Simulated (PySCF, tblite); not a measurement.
# C₅H₆BClO: geometry, infrared bands and NMR shifts

Wanted: the infrared bands and NMR shifts of C₅H₆BClO (`BCO/C(C#C)=C\Cl`), by calculation.

Computed with tblite 0.8.0 and PySCF 2.14.0, with density-fitted response routines of our own, on a single molecule in the gas phase. Atoms are numbered from 0 throughout.

## (1) Starting geometry

14 atoms, charge 0, multiplicity 1; geometry from: force field or distance geometry start.

Bonds of the start (Å): B0–C1 1.61, C1–O2 1.40, O2–C3 1.40, C3–C4 1.46, C4–C5 1.21, C3–C6 1.31, C6–Cl7 1.76, B0–H8 1.20, B0–H9 1.19, C1–H10 1.09, C1–H11 1.11, C5–H12 1.07, C6–H13 1.08.

## (2) Geometry optimisation with GFN2-xTB

What the job is given:

```
{"job": {"kind": "relax", "xc": "GFN2-xTB", "basis": "xTB"}, "charge": 0, "multiplicity": 1}
B      2.775500    -0.204700    -0.018500
C      1.292700     0.023900    -0.615800
O      0.394300     0.144800     0.454200
C     -0.982000     0.359300     0.287800
C     -1.806800    -0.840000     0.437400
C     -2.479700    -1.835900     0.548100
C     -1.523000     1.529900     0.042100
Cl    -0.579100     3.001400    -0.121800
H      2.936300     0.143800     1.118000
H      3.394400    -1.173300    -0.310300
H      1.231200     0.888700    -1.272900
H      1.026600    -0.902300    -1.164800
H     -3.083200    -2.710600     0.653900
H     -2.598000     1.574700    -0.059400
```

On the command line:

```
$ OMP_NUM_THREADS=1 python probes_run.py task.json out
```

One launch serves the whole session: the jobs run in the order shown.

The program printed:

```text
step      E/eV     max force
  0    -638.65321    2.683
  1    -638.79519    1.631
  2    -638.88483    1.148
  3    -638.91515    3.169
  4    -638.99401    0.560
  5    -639.01111    0.422
  6    -639.02658    0.286
  7    -639.03533    0.334
  8    -639.05405    0.341
  9    -639.06442    0.296
 10    -639.07286    0.231
 11    -639.08079    0.282
 12    -639.09049    0.292
 13    -639.09842    0.207
 14    -639.10309    0.200
 15    -639.10629    0.171
 16    -639.11043    0.186
 17    -639.11554    0.223
 18    -639.12125    0.200
 19    -639.12692    0.234
 20    -639.13293    0.211
 21    -639.13984    0.265
 22    -639.14745    0.264
 23    -639.15462    0.216
 24    -639.16027    0.169
 25    -639.16466    0.194
 26    -639.16876    0.220
 27    -639.17306    0.230
 28    -639.17709    0.179
 29    -639.17980    0.151
 30    -639.18064    0.164
 31    -639.18238    0.104
 32    -639.18326    0.101
 33    -639.18481    0.079
 34    -639.18569    0.080
 35    -639.18653    0.069
 36    -639.18706    0.074
 37    -639.18779    0.072
 38    -639.18851    0.070
 39    -639.18914    0.063
 40    -639.18958    0.066
 41    -639.18997    0.066
 42    -639.19037    0.060
 43    -639.19088    0.067
 44    -639.19143    0.077
 45    -639.19190    0.056
 46    -639.19223    0.044
 47    -639.19247    0.046
 48    -639.19269    0.044
 49    -639.19295    0.048
 50    -639.19326    0.046
 51    -639.19358    0.046
 52    -639.19387    0.045
 53    -639.19418    0.045
 54    -639.19457    0.055
 55    -639.19501    0.060
 56    -639.19542    0.048
 57    -639.19574    0.044
 58    -639.19602    0.044
 59    -639.19632    0.048
 60    -639.19663    0.041
 61    -639.19683    0.035
 62    -639.19697    0.030
 63    -639.19712    0.040
 64    -639.19736    0.052
 65    -639.19782    0.057
 66    -639.19835    0.070
 67    -639.19899    0.081
 68    -639.20014    0.102
 69    -639.20277    0.178
 70    -639.20613    0.273
 71    -639.20850    0.391
 72    -639.21819    0.363
 73    -639.22286    0.274
 74    -639.22509    0.229
 75    -639.23138    0.184
 76    -639.23386    0.186
 77    -639.23724    0.162
 78    -639.24377    0.130
 79    -639.24690    0.146
 80    -639.25040    0.209
 81    -639.25511    0.295
 82    -639.26327    0.350
 83    -639.28244    0.324
 84    -639.29174    0.338
 85    -639.29934    0.343
 86    -639.30618    0.393
 87    -639.31229    0.140
 88    -639.31581    0.101
 89    -639.31880    0.173
 90    -639.32035    0.118
 91    -639.32208    0.080
 92    -639.32288    0.073
 93    -639.32345    0.091
 94    -639.32407    0.074
 95    -639.32478    0.075
 96    -639.32538    0.088
 97    -639.32595    0.076
 98    -639.32676    0.058
 99    -639.32773    0.067
100    -639.32828    0.075
101    -639.32873    0.047
102    -639.32898    0.033
103    -639.32914    0.035
104    -639.32931    0.043
105    -639.32963    0.043
106    -639.33008    0.064
107    -639.33066    0.083
108    -639.33123    0.077
109    -639.33167    0.070
110    -639.33194    0.056
111    -639.33211    0.043
112    -639.33234    0.040
113    -639.33272    0.053
114    -639.33332    0.064
115    -639.33410    0.076
116    -639.33491    0.051
117    -639.33577    0.077
118    -639.33641    0.050
119    -639.33677    0.048
120    -639.33700    0.045
121    -639.33715    0.054
122    -639.33736    0.055
123    -639.33774    0.051
124    -639.33869    0.065
125    -639.33983    0.101
126    -639.34120    0.117
127    -639.34048    0.237
128    -639.34475    0.121
129    -639.34676    0.133
130    -639.35083    0.275
131    -639.35309    0.172
132    -639.35593    0.163
133    -639.35731    0.222
134    -639.35965    0.122
135    -639.36106    0.146
136    -639.36256    0.184
137    -639.36316    0.092
138    -639.36384    0.073
139    -639.36439    0.053
140    -639.36481    0.041
141    -639.36510    0.057
142    -639.36529    0.036
143    -639.36549    0.046
144    -639.36576    0.057
145    -639.36622    0.092
146    -639.36684    0.122
147    -639.36756    0.108
148    -639.36823    0.078
149    -639.36879    0.086
150    -639.36927    0.069
151    -639.36863    0.147
152    -639.36981    0.041
153    -639.36997    0.040
154    -639.37024    0.053
155    -639.37040    0.044
156    -639.37058    0.033
157    -639.37069    0.027
158    -639.37078    0.028
159    -639.37086    0.019
160    -639.37094    0.015
161    -639.37098    0.013
162    -639.37100    0.013
163    -639.37101    0.011
164    -639.37103    0.012
165    -639.37105    0.013
166    -639.37108    0.012
167    -639.37111    0.013
168    -639.37114    0.012
169    -639.37116    0.009
```

Hardware: 1 thread of Arm Neoverse V2, shared host.

Step by step: (not every step is listed)

```tsv
step	energy from step 0 (eV)	largest force (eV/Å)
0	0.0000	2.6835
1	-0.1420	1.6312
2	-0.2316	1.1477
3	-0.2619	3.1693
4	-0.3408	0.5597
5	-0.3579	0.4215
6	-0.3734	0.2863
7	-0.3821	0.3338
8	-0.4008	0.3406
23	-0.5014	0.2161
38	-0.5353	0.0698
53	-0.5410	0.0453
68	-0.5469	0.1022
83	-0.6292	0.3237
98	-0.6736	0.0582
113	-0.6795	0.0531
128	-0.6915	0.1207
143	-0.7123	0.0457
158	-0.7176	0.0282
164	-0.7178	0.0116
165	-0.7178	0.0135
166	-0.7179	0.0124
167	-0.7179	0.0127
168	-0.7179	0.0124
169	-0.7180	0.0094
```

Close pairs (by a distance rule), those that changed most:

```tsv
bond	before (Å)	after (Å)	change (Å)
O2–C3	1.403	1.357	-0.046
B0–C1	1.615	1.569	-0.045
C3–C4	1.463	1.421	-0.043
C6–Cl7	1.756	1.716	-0.040
B0–H8	1.200	1.164	-0.035
C3–C6	1.313	1.343	+0.030
B0–H9	1.186	1.166	-0.019
C1–O2	1.402	1.422	+0.019
```

The end geometry stands in the next job.

## (3) Vibrational analysis with GFN2-xTB

What the job is given:

```
{"job": {"kind": "ir", "xc": "GFN2-xTB", "basis": "xTB"}, "charge": 0, "multiplicity": 1}
B      2.712439    -0.273516    -0.103398
C      1.156711    -0.479854    -0.112052
O      0.433049     0.727096     0.088861
C     -0.921640     0.656424     0.116359
C     -1.586779    -0.587773    -0.049873
C     -2.102937    -1.662862    -0.195390
C     -1.666683     1.757916     0.303481
Cl    -0.965349     3.309547     0.517694
H      3.171956     0.780515     0.079381
H      3.379665    -1.213286    -0.283139
H      0.841017    -0.943897    -1.060042
H      0.876804    -1.209986     0.664789
H     -2.587769    -2.585524    -0.317153
H     -2.741162     1.724727     0.328314
```

The program printed:

```text
mode    cm-1     km/mol
  1      60.4      0.70
  2      79.8      4.32
  3      97.9      0.03
  4     124.2      0.19
  5     141.1      0.62
  6     223.4      7.28
  7     236.2      1.53
  8     327.2      1.13
  9     355.7      0.37
 10     418.6      0.07
 11     525.1      0.01
 12     559.4      8.22
 13     562.4      0.41
 14     658.8     29.09
 15     678.8      5.59
 16     702.6     16.85
 17     736.2     11.61
 18     818.0     12.05
 19     854.9    179.93
 20     889.8     40.14
 21     956.6     15.87
 22    1091.8     67.20
 23    1152.8     37.91
 24    1170.3     43.46
 25    1188.9     17.13
 26    1268.0    231.79
 27    1293.6      1.82
 28    1429.7     30.89
 29    1614.1     71.59
 30    2244.1     13.65
 31    2670.1     77.35
 32    2725.1     82.52
 33    2836.7     29.97
 34    2877.3     47.06
 35    3118.0      7.75
 36    3391.3     16.92
```

Hardware: 1 thread of Arm Neoverse V2, shared host.

The strongest bands and the atoms that carry them (share of the mass-weighted mode):

```tsv
cm⁻¹	km/mol	atoms
855	179.9	H8 30 %, B0 27 %, H9 24 %
1092	67.2	C1 43 %, O2 39 %
1170	43.5	H9 37 %, H8 31 %, B0 23 %
1268	231.8	C3 57 %, H13 18 %, O2 15 %
1614	71.6	C3 57 %, C6 40 %
2670	77.3	H9 67 %, H8 29 %
2725	82.5	H8 64 %, H9 25 %, B0 11 %
2877	47.1	H10 54 %, H11 41 %
```

## (4) Nuclear shieldings: PBE0/pcSseg-1

Same as in step 3 but for these lines:

```diff
@@ -1,2 +1,2 @@
-{"job": {"kind": "ir", "xc": "GFN2-xTB", "basis": "xTB"}, "charge": 0, "multiplicity": 1}
+{"job": {"kind": "nmr", "xc": "PBE0", "basis": "pcSseg-1"}, "charge": 0, "multiplicity": 1}
 B      2.712439    -0.273516    -0.103398
```

With the program's defaults for keys left out, this is: GIAO PBE0/pcSseg-1 NMR shielding, non-relativistic, gas phase.

The program printed:

```text
coarse grid: 12952 points
cycle   1  E = -753.5974233825  dE =  1.143e+00  |g| = 5.451e-01  |ddm| = 3.596e+00
cycle   2  E = -753.5419358863  dE =  5.549e-02  |g| = 7.799e-01  |ddm| = 1.483e+00
cycle   3  E = -753.6528024787  dE = -1.109e-01  |g| = 1.596e-01  |ddm| = 9.681e-01
cycle   4  E = -753.6578209864  dE = -5.019e-03  |g| = 5.641e-02  |ddm| = 1.735e-01
cycle   5  E = -753.6584839179  dE = -6.629e-04  |g| = 2.246e-02  |ddm| = 5.395e-02
cycle   6  E = -753.6585943597  dE = -1.104e-04  |g| = 8.309e-03  |ddm| = 2.268e-02
cycle   7  E = -753.6586099462  dE = -1.559e-05  |g| = 2.579e-03  |ddm| = 8.430e-03
cycle   8  E = -753.6586115437  dE = -1.597e-06  |g| = 6.404e-04  |ddm| = 2.605e-03
final grid: 122440 points
cycle   9  E = -753.7161249371  dE = -3.976e-05  |g| = 1.069e-02  |ddm| = 4.828e-02
cycle  10  E = -753.7161011511  dE =  2.379e-05  |g| = 1.588e-02  |ddm| = 2.065e-02
cycle  11  E = -753.7161456469  dE = -4.450e-05  |g| = 2.053e-03  |ddm| = 1.406e-02
cycle  12  E = -753.7161465464  dE = -8.995e-07  |g| = 5.683e-04  |ddm| = 2.575e-03
cycle  13  E = -753.7161466224  dE = -7.604e-08  |g| = 1.905e-04  |ddm| = 6.164e-04
cycle  14  E = -753.7161466309  dE = -8.479e-09  |g| = 7.400e-05  |ddm| = 2.200e-04
cycle  15  E = -753.7161466321  dE = -1.178e-09  |g| = 2.873e-05  |ddm| = 7.734e-05
cycle  16  E = -753.7161466323  dE = -1.928e-10  |g| = 5.682e-06  |ddm| = 2.388e-05
converged SCF energy = -753.7161466323

GIAO shielding tensors (ppm)
atom      isotropic    diamagn.    paramagn.     s11        s22        s33       span
  0 B       12.257     189.904    -177.647    -62.397    -28.244    127.413    189.810
  1 C      108.735     248.467    -139.732     90.263     93.521    142.420     52.157
  2 O      223.823     397.537    -173.714    146.045    251.936    273.489    127.444
  3 C       39.837     247.168    -207.331    -52.891     72.887     99.516    152.407
  4 C      106.468     258.839    -152.371     11.252     13.264    294.889    283.637
  5 C       92.382     257.362    -164.980     24.697     51.818    200.631    175.934
  6 C       66.993     253.324    -186.330    -16.109     92.388    124.702    140.812
  7 Cl     769.986    1145.751    -375.766    550.184    867.091    892.682    342.498
  8 H       23.509      28.650      -5.141     15.435     27.035     28.059     12.624
  9 H       23.913      28.300      -4.387     16.491     27.049     28.198     11.707
 10 H       26.828      30.162      -3.335     23.088     24.748     32.647      9.559
 11 H       26.873      30.175      -3.303     23.153     24.891     32.573      9.420
 12 H       28.631      33.286      -4.655     24.644     25.107     36.142     11.499
 13 H       25.759      28.991      -3.232     20.629     26.814     29.836      9.207
```

It took 26 s on 1 thread of Arm Neoverse V2, shared host; peak memory 0.77 GiB.

Shifts follow as δ = σ(reference) − σ, with reference shieldings (ppm) from runs at the same level and on the same kind of geometry: ¹H TMS 31.72, ¹³C TMS 186.9, ¹⁷O H2O 336.1, ¹¹B BF3·OEt2 100.1, ³⁵Cl HCl 950. The references are single molecules in the gas phase, so shifts against H2O, NH3, PH3, H3PO4 or CFCl3 are not on the usual liquid scales and can be off by tens of ppm. Atoms listed in one row are averaged.

```tsv
atoms	environment	σ (ppm)	δ (ppm)	δ scaled to CDCl3
C3	alkene carbon bearing oxygen	39.8	147.1	141.6
C6	β carbon of an enol-ether or enamine type C=C	67.0	119.9	115.1
C5	terminal alkyne carbon	92.4	94.5	90.4
C4	alkyne carbon	106.5	80.5	76.6
C1	sp3 CH2 bonded to B and O	108.7	78.2	74.4
H8, H9	hydrogen on a boron bonded to C	23.71	8.01	–
H13	hydrogen on a β carbon of an enol-ether or enamine type C=C	25.76	5.96	5.72
H10, H11	hydrogen on an sp3 CH2 bonded to B and O	26.85	4.87	4.69
H12	hydrogen on a terminal alkyne carbon	28.63	3.09	3.01
B0	boron bonded to C, 2 H	12.3	87.8	–
O2	ether oxygen	223.8	112.3	–
Cl7	chlorine bonded to C	770	180	–
```

The scaled column applies a straight-line fit of computed shieldings to shifts measured in CDCl3, with any fitted terms for Cl, Br or S neighbours (root-mean-square error 0.16 ppm for H, 1.9 ppm for C).

The run also stored atomic charges by several schemes (e):

```tsv
atoms	Mulliken	IAO	Hirshfeld	ESP fit
B0	0.21	0.09	0.18	0.40
C1	-0.15	-0.21	-0.06	0.08
O2	-0.47	-0.32	-0.11	-0.46
C3	0.24	0.17	0.06	0.75
C4	0.22	-0.06	-0.04	-0.29
C5	-0.30	-0.21	-0.09	-0.29
C6	-0.18	-0.22	-0.06	-0.60
Cl7	-0.07	0.00	-0.04	0.00
```

Mayer bond orders: B0–C1 1.01, C1–O2 0.83, O2–C3 1.07, C3–C4 1.01, C4–C5 2.40, C3–C6 1.65, C6–Cl7 1.09.

## (5) What came out

```
                                                              quantity                               value
                             strongest single infrared mode (GFN2-xTB)               1268 cm⁻¹, 232 km/mol
                                          zero-point energy (GFN2-xTB)                       57.3 kcal/mol
                                ¹³C shifts against TMS (PBE0/pcSseg-1)  147.1, 119.9, 94.5, 80.5, 78.2 ppm
¹H shifts against TMS (PBE0/pcSseg-1, means over atoms taken as alike)          8.01, 5.96, 4.87, 3.09 ppm
                           ¹¹B shifts against BF3·OEt2 (PBE0/pcSseg-1)                            87.8 ppm
                                ¹⁷O shifts against H2O (PBE0/pcSseg-1)                           112.3 ppm
                               ³⁵Cl shifts against HCl (PBE0/pcSseg-1)                             180 ppm
```

Relaxing lowered the energy by 0.718 eV in 169 steps; the close pair that moved most is O2–C3, from 1.403 to 1.357 Å. No mode is imaginary among the 36: a minimum at this level. The strongest single mode, at 1268 cm⁻¹, moves mainly C3. GFN2-xTB is a fitted tight-binding method: band positions and strengths are rough. Its intensities can rank the bands wrongly. C3 (alkene carbon bearing oxygen) lies farthest downfield among carbon, at 147.1 ppm; an sp2 carbon further deshielded by the attached heteroatom. At PBE0/pcSseg-1: Shielding is most anisotropic at Cl7 (span 342 ppm, paramagnetic term -376 ppm).
